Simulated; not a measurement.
# Al3Pd: a trial structure relaxed

Aim: relax a trial structure of Al3Pd and see where it ends, then test the end with a random kick.

Program: an electronic-structure code. Level of theory: DFT PBE, scalar-relativistic, plane waves, PAW. These are calculated values, not measurements.

**1. The system as given**

It takes space group Pm-3m (No. 221, cubic). The conventional cell has a = 3.936 Å, b = 3.936 Å, c = 3.936 Å, α = 90.00°, β = 90.00°, γ = 90.00°. Al (site symmetry 4/mmm) has 8 Al at 2.78 Å and 4 Pd at 2.78 Å in its first shell of neighbours. Around Pd (site symmetry m-3m) lie 12 Al at 2.78 Å.

As a file:

```
Al Pd
1.0
     3.93611    0.00000    0.00000
     0.00000    3.93611    0.00000
     0.00000    0.00000    3.93611
Al Pd
3 1
Cartesian
  0.0000 1.9681 1.9681
  1.9681 0.0000 1.9681
  1.9681 1.9681 0.0000
  0.0000 0.0000 0.0000
```

Recipe of the guess: species swapped into a database cell of Pr3Tl (Pm-3m, No. 221), with Al on the Pr sites and Pd on the Tl sites. The dimensions are guesses.

**2. The guess as it stands, on a coarse mesh**

Contents of input.yaml:

```yaml
crystal:
  lattice:
    - [3.93611133, 0.0, 0.0]
    - [0.0, 3.93611133, 0.0]
    - [0.0, 0.0, 3.93611133]
  atoms:
    - { symbol: Al, position: [0.0, 0.5, 0.5] }
    - { symbol: Al, position: [0.5, 0.0, 0.5] }
    - { symbol: Al, position: [0.5, 0.5, 0.0] }
    - { symbol: Pd, position: [0.0, 0.0, 0.0] }
basis:
  ecutwfc: 420
kpoints:
  mp_grid: { grid: [4, 4, 4] }
hamiltonian:
  xc: pbe
scf:
  occupations: { method: gaussian, width: 0.1 }
  lower_state_search: "off"
output:
  forces: true
  stress: true
  eigenvalues: true
```

Launch:

```console
> dft run input.yaml --threads 1 --pin off --max-ram 2560MiB --backend cpu --events-out ev --progress --plain --runs-dir out
```

Output, cut to the lines that bear on the results:

```text
[...]
SCF converged after 6 iterations
Free energy (F): -8586.774986 eV
[...]
E sigma→0 (E₀):  -8586.771446 eV
Entropy (-TS):   -0.007080 eV (-1.770 meV/atom)
Fermi energy:    12.300040 eV
[...]
--- Forces (eV/Å), atoms counted from 1 ---
  atom   1  Al     0.00000000    -0.00000000     0.00000000
  atom   2  Al     0.00000000    -0.00000000    -0.00000000
  atom   3  Al     0.00000000     0.00000000    -0.00000000
  atom   4  Pd     0.00000000    -0.00000000     0.00000000
[...]
--- Stress (GPa, compression-positive) ---
        2.167563       0.000000       0.000000
        0.000000       2.167563      -0.000000
        0.000000      -0.000000       2.167563
  P = ⅓ Tr σ = 2.1676 GPa (21.676 kbar)
--- Band table (eV; the first three rows and the last of 10) ---
  k-point 0: bands = ["-73.4335", "-39.1693", "-39.1693", "-39.1693", "0.6585", "6.7105", "6.7105", "8.0931", "8.0931", "8.0931", "9.4598", "9.4598", "9.4598", "11.8369", "13.6140", "13.6140", "17.6378", "17.6378"]
[...]
```

Run time: 2.2 s. Hardware: 1 thread of Intel Xeon at 2.50GHz (Skylake/Cascade Lake), shared host; peak memory 0.31 GiB.

Read-out: pressure 2.2 GPa, largest force 0.00 eV/Å, gap on this mesh none (metal). The coarse relaxation is skipped.

**3. Spin check on a coarse mesh**

Changes to input.yaml since step 2:

```diff
@@ -9,3 +9,3 @@
     - { symbol: Al, position: [0.5, 0.5, 0.0] }
-    - { symbol: Pd, position: [0.0, 0.0, 0.0] }
+    - { symbol: Pd, position: [0.0, 0.0, 0.0], spin: 1.0 }
 basis:
@@ -23 +23,4 @@
   eigenvalues: true
+  populations: true
+magnetization:
+  spin_polarized: true
```

Launch:

```console
> dft run input.yaml --threads 1 --pin off --max-ram 2560MiB --backend cpu --events-out ev --progress --plain --runs-dir out
```

Output, cut to the lines that bear on the results:

```text
[...]
SCF converged after 13 iterations
Magnetization: -0.0000 μB (13.5000 up, 13.5000 down)
Absolute magnetization: 0.0000 μB (∫|ρ↑−ρ↓|, with the PAW one-centre terms)
Spin contamination: 0.0000 ħ² per cell (⟨S²⟩ above its minimum at these occupations)
[...]
  k-point 0 ↑: bands = ["-73.4334", "-39.1692", "-39.1692", "-39.1692", "0.6585", "6.7105", "6.7105", "8.0932", "8.0932", "8.0932", "9.4598", "9.4598", "9.4598", "11.8369", "13.6140", "13.6140", "17.6378", "17.6378"]
[...]
--- Löwdin populations: 4 sites ---
  site symbol       q [e]    m [muB]
     0     Al      3.1200    -0.0000
     1     Al      3.1200    -0.0000
     2     Al      3.1200    -0.0000
     3     Pd     17.3038     0.0000
  spilling = 0.012452 (of n_electrons = 27.000000)
```

Run time: 5.5 s. Hardware: 1 thread of Intel Xeon at 2.50GHz (Skylake/Cascade Lake), shared host; peak memory 0.32 GiB.

Site by site:

```
atom  Löwdin electrons
 Al1              3.12
 Al2              3.12
 Al3              3.12
 Pd4             17.30
```

The Löwdin counts miss 0.34 of the 27 electrons, which the atomic orbitals do not span, so they are no charges.

The same cell is solved with trial moments on Pd. The largest site moment that stays is 0.00 μB and the cell's total 0.00 μB. The workflow keeps spin only above 0.25 μB on a site, so the next run goes without spin.

**4. Final relaxation**

Contents of input.yaml:

```yaml
crystal:
  lattice:
    - [3.93611133, 0.0, 0.0]
    - [0.0, 3.93611133, 0.0]
    - [0.0, 0.0, 3.93611133]
  atoms:
    - { symbol: Al, position: [0.0, 0.5, 0.5] }
    - { symbol: Al, position: [0.5, 0.0, 0.5] }
    - { symbol: Al, position: [0.5, 0.5, 0.0] }
    - { symbol: Pd, position: [0.0, 0.0, 0.0] }
basis:
  ecutwfc: 420
kpoints:
  mp_grid: { grid: [12, 12, 12] }
hamiltonian:
  xc: pbe
scf:
  occupations: { method: gaussian, width: 0.1 }
output:
  forces: true
  stress: true
  eigenvalues: true
  write_density: true
  write_potential: true
  elf: true
  volumetric_format: npy
relax:
  adjacent_minimum: "off"
  f_tol: 0.01
  max_steps: 80
  cell: { stress_tol: 0.05 }
```

Launch:

```console
> dft run input.yaml --threads 1 --pin off --max-ram 2560MiB --backend cpu --events-out ev --progress --plain --runs-dir out
```

Output:

```text
Warning: RAYON_NUM_THREADS=1 ignored (pool sized by the plan → 1); use --threads N
Engine: dft, x86_64-unknown-linux-gnu
Pseudopotentials: kind: paw
Pseudopotential: Al, paw, valence charge 3, recommended cutoff 420 eV (normal), Al.paw
Pseudopotential: Pd, paw, valence charge 18, recommended cutoff 420 eV (normal), Pd.paw
Functional definition: PBE
  parameter kappa = 0.804
  parameter beta = 0.06672455060314922
  exchange = pbe_x(kappa = kappa, mu = beta*pi^2/3)
  correlation = pbe_c(beta = beta)
Crystal: 4 atoms, lattice volume = 60.982 Å³
Basis set: ecut = 420 eV, 1213 PW (Γ), exchange–correlation on 54×54×54 points (8 copies of the dense FFT grid, shifted against one another)
Bands: 18, of which v1, the nominal top of the filled ones, is band 14 counted from 1 (13 counted from 0)
Symmetry: 48 space group operations
Space group: Pm-3m (ITA 221), of the structure as read, at distance tolerance 3.9e-5 Å
k-points: 84 of 1728
Non-local potential: Al, projectors of the file, l = 0: 2, l = 1: 2, l = 2: 1
Non-local potential: Pd, projectors of the file, l = 0: 2, l = 1: 2, l = 2: 2, l = 3: 1
PAW form: soft (Blöchl's): semilocal exchange-correlation on the pseudo side does not see the compensation charge
PAW one-centre angular grid: Al, 110 points (default); XC on 64 Gauss nodes
PAW one-centre angular grid: Pd, 590 points (default); XC on 64 Gauss nodes
Initial density: superposition of atomic densities (neutral atoms: chi_scale 0, normalization atom), corrected by the library's trained network
Initial wavefunctions: pseudopotential atomic-orbital guess
Functional: x = pbe(κ = 0.804, μ = 0.2195149727645171), c = pbe(β = 0.06672455060314922)
SCF iter   1: F=—  HF=-8586.715605 eV  |F-HF|=—  |Δ(HF+E_count)|=         —  Δρ=3.76e-3  dr2=1.73e-2  ethr=1.77e-3  ⟨swp⟩=5.9  Hψ=8108  notcnv=0
preconditioner: auto → Kerker (q_TF=auto, 2.382 Å⁻¹)  [metal: Δε(μ)=0.010 eV  Ē_g=7.153 eV  σ=0.100 eV  W_gap=0.06  n_scr=18 (ndim 8)  ℏωp=20.7 eV  f_vac=0.000  D(μ)=2.85/eV (n_scr^D=26)]
SCF iter   2: F=—  HF=-8586.713582 eV  |F-HF|=—  |Δ(HF+E_count)|=   2.02e-3  Δρ=1.97e-3  dr2=5.65e-3  ethr=6.40e-5  ⟨swp⟩=1.0  Hψ=2185  notcnv=0
SCF iter   3: F=—  HF=-8586.712336 eV  |F-HF|=—  |Δ(HF+E_count)|=   1.25e-3  Δρ=3.78e-4  dr2=2.65e-4  ethr=2.09e-5  ⟨swp⟩=2.3  Hψ=2056  notcnv=0
SCF iter   4: F=—  HF=-8586.712264 eV  |F-HF|=—  |Δ(HF+E_count)|=   7.16e-5  Δρ=1.00e-4  dr2=5.02e-6  ethr=9.83e-7  ⟨swp⟩=2.1  Hψ=2157  notcnv=0
SCF iter   5: F=—  HF=-8586.712179 eV  |F-HF|=—  |Δ(HF+E_count)|=   8.54e-5  Δρ=2.00e-5  dr2=1.92e-7  ethr=1.86e-8  ⟨swp⟩=2.0  Hψ=2254  notcnv=0
SCF iter   6: F=-8586.712179 eV  HF=-8586.712179 eV  |F-HF|=6.93e-9  |Δ(HF+E_count)|=   9.98e-9  Δρ=4.16e-6  dr2=1.22e-8  ethr=3.70e-10  ⟨swp⟩=9.1  Hψ=9567  notcnv=0
SCF 1 converged in 6 iterations: F = -8586.712179 eV  dr2 = 1.22e-8
relax step   1: F+E_penalty+E_count = -8586.71217871 eV  Δ(F+E_penalty+E_count) = +0.000e0 eV  max|allowed force component| = 4.170e-31 eV/Å  Δτ_max = 0.0000 Å  P = +2.185 GPa  Ω = 60.982 Å³  (6 SCF iters, dr2 threshold 1.00e-7 eV, accepted)
Crystal: 4 atoms, lattice volume = 62.489 Å³
Initial density: handed on by an earlier stage of this run
Initial wavefunctions: those handed on with the density
iter 1 solved again at ethr=1.32e-4 eV; its pass at ethr=3.10e-3 eV (dr2=3.58e-2 eV) is discarded
SCF iter   1: F=—  HF=-8586.725932 eV  |F-HF|=—  |Δ(HF+E_count)|=         —  Δρ=5.66e-3  dr2=3.75e-2  ethr=1.32e-4  ⟨swp⟩=1.0  Hψ=8824  notcnv=0
preconditioner: auto → Kerker (q_TF=auto, 2.372 Å⁻¹)  [metal: Δε(μ)=0.012 eV  Ē_g=7.091 eV  σ=0.100 eV  W_gap=0.07  n_scr=18 (ndim 8)  ℏωp=20.5 eV  f_vac=0.000  D(μ)=2.64/eV (n_scr^D=26)]
SCF iter   2: F=—  HF=-8586.719690 eV  |F-HF|=—  |Δ(HF+E_count)|=   6.24e-3  Δρ=2.63e-3  dr2=2.61e-3  ethr=1.32e-4  ⟨swp⟩=2.2  Hψ=2100  notcnv=0
SCF iter   3: F=—  HF=-8586.719185 eV  |F-HF|=—  |Δ(HF+E_count)|=   5.06e-4  Δρ=9.40e-4  dr2=7.28e-4  ethr=9.66e-6  ⟨swp⟩=2.7  Hψ=2640  notcnv=0
SCF iter   4: F=—  HF=-8586.718984 eV  |F-HF|=—  |Δ(HF+E_count)|=   2.01e-4  Δρ=2.22e-4  dr2=4.00e-5  ethr=2.70e-6  ⟨swp⟩=2.4  Hψ=2511  notcnv=0
SCF iter   5: F=—  HF=-8586.718878 eV  |F-HF|=—  |Δ(HF+E_count)|=   1.06e-4  Δρ=2.54e-5  dr2=9.14e-7  ethr=1.48e-7  ⟨swp⟩=2.4  Hψ=2497  notcnv=0
SCF iter   6: F=-8586.718877 eV  HF=-8586.718877 eV  |F-HF|=1.59e-9  |Δ(HF+E_count)|=   2.61e-7  Δρ=2.76e-6  dr2=5.93e-9  ethr=1.48e-9  ⟨swp⟩=8.6  Hψ=10190  notcnv=0
SCF 2 converged in 6 iterations: F = -8586.718877 eV  dr2 = 5.93e-9
relax step   2: F+E_penalty+E_count = -8586.71887740 eV  Δ(F+E_penalty+E_count) = -6.699e-3 eV  max|allowed force component| = 1.160e-30 eV/Å  Δτ_max = 0.0000 Å  P = -0.556 GPa  Ω = 62.489 Å³  energy of the carried Pulay correction = -6.804e-4 eV  (6 SCF iters, dr2 threshold 4.00e-7 eV, accepted)
Crystal: 4 atoms, lattice volume = 62.177 Å³
iter 1 solved again at ethr=5.31e-6 eV; its pass at ethr=3.10e-3 eV (dr2=1.43e-3 eV) is discarded
SCF iter   1: F=—  HF=-8586.719950 eV  |F-HF|=—  |Δ(HF+E_count)|=         —  Δρ=1.15e-3  dr2=1.55e-3  ethr=5.31e-6  ⟨swp⟩=1.0  Hψ=7406  notcnv=0
preconditioner: auto → Kerker (q_TF=auto, 2.374 Å⁻¹)  [metal: Δε(μ)=0.012 eV  Ē_g=7.058 eV  σ=0.100 eV  W_gap=0.07  n_scr=18 (ndim 8)  ℏωp=20.5 eV  f_vac=0.000  D(μ)=2.78/eV (n_scr^D=26)]
SCF iter   2: F=—  HF=-8586.719736 eV  |F-HF|=—  |Δ(HF+E_count)|=   2.14e-4  Δρ=4.87e-4  dr2=3.41e-4  ethr=5.31e-6  ⟨swp⟩=1.0  Hψ=1513  notcnv=0
SCF iter   3: F=—  HF=-8586.719583 eV  |F-HF|=—  |Δ(HF+E_count)|=   1.53e-4  Δρ=1.12e-4  dr2=1.88e-5  ethr=1.26e-6  ⟨swp⟩=1.7  Hψ=1824  notcnv=0
iter 4 did not close the SCF: its close was put off for the readings that it lacked (scf_convergence_deferred on its scf_iter line)
SCF iter   4: F=-8586.719578 eV  HF=-8586.719579 eV  |F-HF|=1.64e-7  |Δ(HF+E_count)|=   4.01e-6  Δρ=1.71e-5  dr2=2.68e-7  ethr=6.95e-8  ⟨swp⟩=2.5  Hψ=2219  notcnv=0
iter 5 did not close the SCF: its close was put off for the readings that it lacked (scf_convergence_deferred on its scf_iter line)
SCF iter   5: F=-8586.719578 eV  HF=-8586.719579 eV  |F-HF|=4.74e-9  |Δ(HF+E_count)|=   6.78e-8  Δρ=3.67e-6  dr2=9.09e-9  ethr=9.94e-10  ⟨swp⟩=2.3  Hψ=2273  notcnv=0
SCF iter   6: F=-8586.719579 eV  HF=-8586.719579 eV  |F-HF|=7.39e-10  |Δ(HF+E_count)|=   2.53e-9  Δρ=1.31e-6  dr2=8.55e-10  ethr=3.37e-11  ⟨swp⟩=4.3  Hψ=7674  notcnv=0
SCF 3 converged in 6 iterations: F = -8586.719579 eV  dr2 = 8.55e-10
relax step   3: F+E_penalty+E_count = -8586.71957850 eV  Δ(F+E_penalty+E_count) = -7.011e-4 eV  max|allowed force component| = 9.203e-31 eV/Å  Δτ_max = 0.0000 Å  P = -0.018 GPa  Ω = 62.177 Å³  energy of the carried Pulay correction = -5.410e-4 eV  (6 SCF iters, dr2 threshold 4.00e-7 eV, accepted)
Initial wavefunctions: pseudopotential atomic-orbital guess (no wavefunctions were taken with the density)
iter 1 solved again at ethr=3.61e-8 eV; its pass at ethr=3.10e-3 eV (dr2=9.74e-6 eV) is discarded
SCF iter   1: F=—  HF=-8586.720236 eV  |F-HF|=—  |Δ(HF+E_count)|=         —  Δρ=1.04e-4  dr2=2.06e-7  ethr=3.61e-8  ⟨swp⟩=3.0  Hψ=12210  notcnv=0
preconditioner: auto → Kerker (q_TF=auto, 2.374 Å⁻¹)  [metal: Δε(μ)=0.010 eV  Ē_g=7.068 eV  σ=0.100 eV  W_gap=0.06  n_scr=18 (ndim 8)  ℏωp=20.5 eV  f_vac=0.000  D(μ)=2.76/eV (n_scr^D=26)]
SCF iter   2: F=—  HF=-8586.720158 eV  |F-HF|=—  |Δ(HF+E_count)|=   7.79e-5  Δρ=5.28e-5  dr2=5.03e-8  ethr=7.64e-10  ⟨swp⟩=2.0  Hψ=2327  notcnv=0
SCF iter   3: F=—  HF=-8586.720162 eV  |F-HF|=—  |Δ(HF+E_count)|=   3.75e-6  Δρ=4.51e-6  dr2=6.55e-10  ethr=1.86e-10  ⟨swp⟩=2.0  Hψ=2567  notcnv=0
iter 4 did not close the SCF: its close was put off for the readings that it lacked (scf_convergence_deferred on its scf_iter line)
SCF iter   4: F=-8586.720162 eV  HF=-8586.720162 eV  |F-HF|=2.55e-11  |Δ(HF+E_count)|=   2.57e-8  Δρ=3.29e-7  dr2=3.28e-11  ethr=2.43e-12  ⟨swp⟩=2.0  Hψ=2324  notcnv=0
iter 5 did not close the SCF: its close was put off for the readings that it lacked (scf_convergence_deferred on its scf_iter line)
SCF iter   5: F=-8586.720162 eV  HF=-8586.720162 eV  |F-HF|=1.82e-12  |Δ(HF+E_count)|=  2.91e-11  Δρ=8.30e-8  dr2=5.07e-12  ethr=1.00e-12  ⟨swp⟩=1.0  Hψ=1512  notcnv=0
iter 6 did not close the SCF: its close was put off for the readings that it lacked (scf_convergence_deferred on its scf_iter line)
SCF iter   6: F=-8586.720162 eV  HF=-8586.720162 eV  |F-HF|=3.64e-12  |Δ(HF+E_count)|=  3.64e-12  Δρ=1.62e-8  dr2=2.43e-13  ethr=1.00e-12  ⟨swp⟩=1.0  Hψ=1512  notcnv=0
iter 7 did not close the SCF: its close was put off for the readings that it lacked (scf_convergence_deferred on its scf_iter line)
SCF iter   7: F=-8586.720162 eV  HF=-8586.720162 eV  |F-HF|=0.00e0  |Δ(HF+E_count)|=  3.64e-12  Δρ=3.44e-9  dr2=5.09e-15  ethr=1.00e-12  ⟨swp⟩=1.0  Hψ=1512  notcnv=0
SCF iter   8: F=-8586.720162 eV  HF=-8586.720162 eV  |F-HF|=0.00e0  |Δ(HF+E_count)|=    0.00e0  Δρ=1.05e-9  dr2=7.33e-16  ethr=1.00e-12  ⟨swp⟩=2.0  Hψ=4522  notcnv=0
SCF 4 converged in 8 iterations: F = -8586.720162 eV  dr2 = 7.33e-16
relax step   4: F+E_penalty+E_count = -8586.72016164 eV  Δ(F+E_penalty+E_count) = -5.831e-4 eV  max|allowed force component| = 1.282e-30 eV/Å  Δτ_max = 0.0000 Å  P = -0.008 GPa  Ω = 62.177 Å³  stress off target by 7.71e-3 GPa  SCF on the basis re-selected at this cell (its energy is not comparable with the rows above)  (8 SCF iters)
basis re-selected at this cell: Δ(F+E_penalty+E_count) = -5.831e-4 eV, ΔP = +0.011 GPa vs the last step (what re-selecting the basis moved, of the pressure what is left beyond the Pulay correction that the steps carried, after the strain that the cell walked since its last selection, with what the two solves' SCF thresholds leave and, on support functions, any second-order correction that the steps lacked; it is no measure of the basis error at this ecutwfc). This SCF's stress stands 7.71e-3 GPa from its target on what of the cell is left free (relax.cell.stress_tol is 5.00e-2 GPa) and its largest allowed force component is 1.28e-30 eV/Å (relax.f_tol is 1.00e-2 eV/Å): within both
SCF converged after 8 iterations
Free energy (F): -8586.720162 eV
Harris-Foulkes:  -8586.720162 eV  (|F-HF|=0.00e0)
Internal energy: -8586.706373 eV  (E = F + TS)
E sigma→0 (E₀):  -8586.713267 eV
Entropy (-TS):   -0.013789 eV (-3.447 meV/atom)
Fermi energy:    11.516658 eV
--- Per-component energies (eV) ---
  E_band       = -246.510365
  E_kinetic    = 584.594719
  E_local      = -3095.631481  (includes V_loc(G=0)·N_el)
  E_nonlocal   = 246.279509
  E_hartree    = 1329.653104
  E_xc         = -289.346445
  E_vxc        = -300.521230  (∫ρ·V_xc dr)
  E_paw        = -5152.174674  (= ΣΔE_a)
  E_vpaw       = -340.538280  (= ΣTr[D̂ρ^β])
  E_aug_tail   = 0.000189  (compensation charges beyond the density's cutoff)
  E_ewald      = -2210.081293
  E_smearing   = -0.013789  (= −TS)
  E_closure    = 0.000000  (closes the sum)
  Σ components = -8586.720162   (vs F -8586.720162, Δ=0.00e0)
--- Forces (eV/Å), atoms counted from 1 ---
  atom   1  Al    -0.00000000    -0.00000000     0.00000000
  atom   2  Al    -0.00000000     0.00000000     0.00000000
  atom   3  Al     0.00000000     0.00000000     0.00000000
  atom   4  Pd    -0.00000000     0.00000000    -0.00000000
  max |Σ_I F_I| component: 9.20e-31 eV/Å
--- Stress (GPa, compression-positive) ---
       -0.007714       0.000000      -0.000000
        0.000000      -0.007714       0.000000
       -0.000000       0.000000      -0.007714
  P = ⅓ Tr σ = -0.0077 GPa (-0.077 kbar)
--- Band table (eV; the first three rows and the last of 84) ---
  k-point 0: bands = ["-73.6825", "-39.4160", "-39.4160", "-39.4160", "0.5136", "6.5186", "6.5186", "7.8658", "7.8658", "7.8658", "9.2146", "9.2146", "9.2146", "11.5950", "13.2218", "13.2218", "17.2684", "17.2684"]
  k-point 1: bands = ["-73.6825", "-39.4161", "-39.4160", "-39.4160", "0.5810", "6.4331", "6.5409", "7.7709", "7.7709", "7.8709", "8.8538", "9.3691", "9.3691", "11.8877", "13.2045", "13.5299", "16.9694", "16.9694"]
  k-point 2: bands = ["-73.6825", "-39.4166", "-39.4159", "-39.4159", "0.7825", "6.0847", "6.6036", "7.5712", "7.5712", "7.8850", "8.3567", "9.7492", "9.7492", "12.1963", "13.1520", "14.5166", "16.1168", "16.1168"]
  k-point 83: bands = ["-73.6824", "-39.4181", "-39.4181", "-39.4181", "5.4348", "5.4348", "5.4348", "6.5318", "7.8268", "7.8268", "7.8268", "8.3821", "8.3821", "10.2877", "10.8168", "10.8168", "10.8168", "23.1336"]
--- Relaxed structure (3 steps of the walk, 3 accepted, 1 SCFs on fresh bases) ---
  F+E_penalty+E_count = -8586.72016164 eV   max|allowed force component| = 1.282e-30 eV/Å   (the final SCF, on the basis selected at the relaxed cell)
  cell:  # Å, volume = 62.1773 Å³
    - [3.961661163689214, -1.4444474582904269e-34, 1.2839532962581572e-34]
    - [-1.4444474582904269e-34, 3.961661163689214, 6.419766481290786e-35]
    - [1.2839532962581572e-34, 6.419766481290786e-35, 3.961661163689214]
  atoms:
    - { symbol: Al, position: [2.0387401241545573e-36, 0.49999999999999994, 0.49999999999999994] }
    - { symbol: Al, position: [0.49999999999999994, 1.5218378734384824e-36, 0.49999999999999994] }
    - { symbol: Al, position: [0.49999999999999994, 0.49999999999999994, 1.52905509311649e-36] }
    - { symbol: Pd, position: [2.0387401241574e-36, -7.667673733542632e-37, -7.645275465581623e-37] }
```

Wall time 51 s (1 thread of Intel Xeon at 2.50GHz (Skylake/Cascade Lake), shared host); peak memory 0.41 GiB.

Relaxation path:

```
step  energy from step 1 (eV/cell)  largest force component (eV/Å)  pressure (GPa)  volume (Å³)
   1                        0.0000                          0.0000            2.19        60.98
   2                       -0.0067                          0.0000           -0.56        62.49
   3                       -0.0074                          0.0000           -0.02        62.18
   4                       -0.0080                          0.0000           -0.01        62.18
```

Step 1 is the start. Step 4 repeats the geometry before it on a plane-wave basis chosen anew for that cell, so its energy need not be comparable with the rows above.

|  | before | after | change |
| --- | --- | --- | --- |
| a (Å) | 3.936 | 3.962 | +0.6 % |
| b (Å) | 3.936 | 3.962 | +0.6 % |
| c (Å) | 3.936 | 3.962 | +0.6 % |
| volume (Å³/atom) | 15.25 | 15.54 | +2.0 % |
| shortest distance (Å) | 2.783 | 2.801 | +0.6 % |
| space group (0.01 Å) | Pm-3m | Pm-3m | same |

Forces and stress were held to the start's 48 operations: a distortion of lower symmetry was not tested.

Density in a lattice plane of the grid's cell (edges 3.96 and 3.96 Å, at 0.000 of the third edge), which holds Al and Pd.

Values in e/Å³, 12 rows by 12 columns:
```
11.54  8.63  3.04  0.56  0.23  0.15  0.13  0.15  0.23  0.56  3.04  8.63
 4.65  3.04  1.05  0.36  0.22  0.17  0.16  0.17  0.22  0.36  1.05  3.04
 0.70  0.56  0.36  0.26  0.22  0.20  0.19  0.20  0.22  0.26  0.36  0.56
 0.24  0.23  0.22  0.22  0.21  0.17  0.14  0.17  0.21  0.22  0.22  0.23
 0.14  0.15  0.17  0.20  0.17  0.10  0.07  0.10  0.17  0.20  0.17  0.15
 0.12  0.13  0.16  0.19  0.14  0.07  0.06  0.07  0.14  0.19  0.16  0.13
 0.14  0.15  0.17  0.20  0.17  0.10  0.07  0.10  0.17  0.20  0.17  0.15
 0.24  0.23  0.22  0.22  0.21  0.17  0.14  0.17  0.21  0.22  0.22  0.23
 0.70  0.56  0.36  0.26  0.22  0.20  0.19  0.20  0.22  0.26  0.36  0.56
 4.65  3.04  1.05  0.36  0.22  0.17  0.16  0.17  0.22  0.36  1.05  3.04
11.54  8.63  3.04  0.56  0.23  0.15  0.13  0.15  0.23  0.56  3.04  8.63
13.91 11.54  4.65  0.70  0.24  0.14  0.12  0.14  0.24  0.70  4.65 11.54
```
Columns run along the first of these edges and rows up along the second, over one cell in 12 and 12 even steps from the bottom left corner. Atoms in the plane (fractional): Al at (0.50, 0.50), Pd at (0.00, 1.00).

ELF in the same plane.

Ten even steps from '0' (0.02) to '9' (0.56):
```
568997533333333333579986
889986434444444443468998
999864445555555554446899
877544456777677765444577
554444678988788987644445
333456899975557999865433
334457999631113699975443
334467886200000268876443
233467863001210036876433
233457752013431025775433
233467863001210036876433
334467886200000268876443
334457999631113699975443
333456899975557999865433
554444678988788987644445
877544456777677765444577
999864445555555554446899
889986434444444443468998
568997533333333333579986
357997533332223333579975
```
Columns run along the first of these edges and rows up along the second, over one cell in 24 and 20 even steps from the bottom left corner. Atoms in the plane (fractional): Al at (0.50, 0.50), Pd at (0.00, 1.00).

Both are smooth fields of the valence electrons: close to the nuclei they are not physical.

Outside the cores ELF peaks at 0.63 beside Al, off the lines to its neighbours, 1.2 Å from Al; 0.62 on the Al–Al line, 1.3 Å from Al.

(Continued in part 2 of 4.)
